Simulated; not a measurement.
**CH₃BOTe: geometry optimisation**

The task: find the minimum of CH₃BOTe nearest to the start.

Computed with an electronic-structure code. Level: RKS PBE0-D4/def2-SVP.

## (1) The system as given

7 atoms, charge 0, spin multiplicity 1.

Atoms are counted from 1 here; the program's logs count them from 0.

Bond lengths: B1–O2 1.370 Å, B1–Te4 2.184 Å, B1–H5 1.210 Å, O2–C3 1.424 Å, C3–Te4 2.236 Å, C3–H6 1.107 Å, C3–H7 1.107 Å. Angles: O2–B1–Te4 100.5°, O2–B1–H5 124.3°, Te4–B1–H5 135.1°, B1–O2–C3 103.5°, O2–C3–Te4 96.4°, O2–C3–H6 111.5°, O2–C3–H7 111.5°, Te4–C3–H6 112.2°, Te4–C3–H7 112.2°, H6–C3–H7 112.0°, B1–Te4–C3 59.5°.

Coordinates:

```
atom    x (Å)    y (Å)    z (Å)
  B1  -0.8711   0.6332  -0.6207
  O2   0.2241   0.8991   0.1578
  C3   0.7182  -0.3947   0.4905
 Te4  -0.8373  -1.5509  -0.6254
  H5  -1.5811   1.4812  -1.1118
  H6   0.6742  -0.5777   1.5811
  H7   1.7341  -0.5581   0.0829
```

## (2) Relaxation

input.yaml reads:

```yaml
crystal:
  periodic: [false, false, false]
  atoms:
    - { symbol: B, position_ang: [-0.87108, 0.633227, -0.620745] }
    - { symbol: O, position_ang: [0.224131, 0.899122, 0.15778] }
    - { symbol: C, position_ang: [0.71823, -0.394672, 0.490453] }
    - { symbol: Te, position_ang: [-0.837332, -1.550873, -0.625399] }
    - { symbol: H, position_ang: [-1.581094, 1.48118, -1.11182] }
    - { symbol: H, position_ang: [0.674245, -0.577731, 1.581089] }
    - { symbol: H, position_ang: [1.734099, -0.558052, 0.082942] }
basis:
  gaussian: { orbitals: def2-SVP }
hamiltonian:
  xc: pbe0
  dispersion: d4
output:
  forces: true
relax:
  f_tol: 0.003
  max_steps: 120
```

Command:

```
> dft run input.yaml --threads 1 --pin off --max-ram 2560MiB --backend cpu --events-out ev --progress --plain --runs-dir out
```

Log (excerpt; [...] marks lines left out):

```text
Warning: RAYON_NUM_THREADS=1 ignored (pool sized by the plan → 1); use --threads N
[...]
Functional definition: PBE0
[...]
1009 factors; integrals over basis functions are off by at most 4.1e-4 eV
[...]
mean field -11095.75772255 eV, -407.7615753290 hartree, gradient 7.6e-5 eV, S^2 0.000000; 0 other end points of the search recorded, 0 dependent functions left out
[...]
reference -11095.75774586 eV, -407.7615761856 hartree; 23, 23 occupied and 60, 60 virtual orbitals, 1009 factors
relax step   1: F+E_penalty+E_count = -11095.89129551 eV  Δ(F+E_penalty+E_count) = +0.000e0 eV  max|allowed force component| = 6.191e-1 eV/Å  Δτ_max = 0.0000 Å  (26 SCF iters, accepted)
[...]
relax step   6: F+E_penalty+E_count = -11095.90925576 eV  Δ(F+E_penalty+E_count) = -1.184e-5 eV  max|allowed force component| = 3.215e-3 eV/Å  Δτ_max = 0.0009 Å  (24 SCF iters, accepted)
[...]
relax step   7: F+E_penalty+E_count = -11095.90925614 eV  Δ(F+E_penalty+E_count) = -3.778e-7 eV  max|allowed force component| = 1.778e-4 eV/Å  Δτ_max = 0.0002 Å  (19 SCF iters, accepted)
1009 factors; integrals over basis functions are off by at most 3.9e-4 eV
[...]
mean field -11095.77531891 eV, -407.7622219833 hartree, gradient 2.0e-5 eV, S^2 0.000000; 1 other end points of the search recorded, 0 dependent functions left out
[...]
reference -11095.77534218 eV, -407.7622228384 hartree; 23, 23 occupied and 60, 60 virtual orbitals, 1009 factors
Total energy: -11095.90927941 eV, -407.7671449407 hartree
Atom 0 at    -0.867804     0.632919    -0.618307 Å, force     0.000146    -0.000040     0.000090 eV/Å
Atom 1 at     0.218249     0.883821     0.153419 Å, force    -0.000126    -0.000011    -0.000049 eV/Å
Atom 2 at     0.711053    -0.397096     0.485317 Å, force    -0.000166     0.000012    -0.000178 eV/Å
Atom 3 at    -0.823952    -1.537490    -0.615709 Å, force     0.000034    -0.000015     0.000016 eV/Å
Atom 4 at    -1.571277     1.477078    -1.105002 Å, force    -0.000112     0.000137    -0.000063 eV/Å
Atom 5 at     0.672754    -0.573239     1.568891 Å, force     0.000097    -0.000010     0.000106 eV/Å
Atom 6 at     1.722177    -0.553791     0.085690 Å, force     0.000126    -0.000074     0.000078 eV/Å
Dipole moment:     0.158687    -0.119710     0.110709 e Å
```

Run time: 33 s. Hardware: 1 thread of Arm Neoverse V1, shared host; peak memory 0.17 GiB.

Relaxation path:

```
step  energy from step 1 (eV)  largest force component (eV/Å)
   1                   0.0000                          0.6191
   2                  -0.0149                          0.2216
   3                  -0.0177                          0.0881
   4                  -0.0175                          0.0629
   5                  -0.0179                          0.0089
   6                  -0.0180                          0.0032
   7                  -0.0180                          0.0002
```

Bond lengths before and after, largest changes first:

```
  bond  before (Å)  after (Å)  change (Å)
C3–Te4       2.236      2.207      -0.030
 B1–O2       1.370      1.356      -0.014
B1–Te4       2.184      2.171      -0.014
 O2–C3       1.424      1.412      -0.012
 C3–H6       1.107      1.098      -0.008
 B1–H5       1.210      1.202      -0.008
 C3–H7       1.107      1.098      -0.008
```

## (3) Summary of results

| quantity | value |
| --- | --- |
| energy gained | 0.0180 eV |
| root mean square move | 0.014 Å |
| dipole moment | 1.09 D |

In words: Bond lengths: B1–O2 1.356 Å, B1–Te4 2.171 Å, B1–H5 1.202 Å, O2–C3 1.412 Å, C3–Te4 2.207 Å, C3–H6 1.098 Å, C3–H7 1.098 Å. Angles: O2–B1–Te4 99.7°, O2–B1–H5 124.7°, Te4–B1–H5 135.6°, B1–O2–C3 104.2°, O2–C3–Te4 96.2°, O2–C3–H6 111.4°, O2–C3–H7 111.4°, Te4–C3–H6 112.6°, Te4–C3–H7 112.6°, H6–C3–H7 111.6°, B1–Te4–C3 59.9°. No frequencies were computed here.
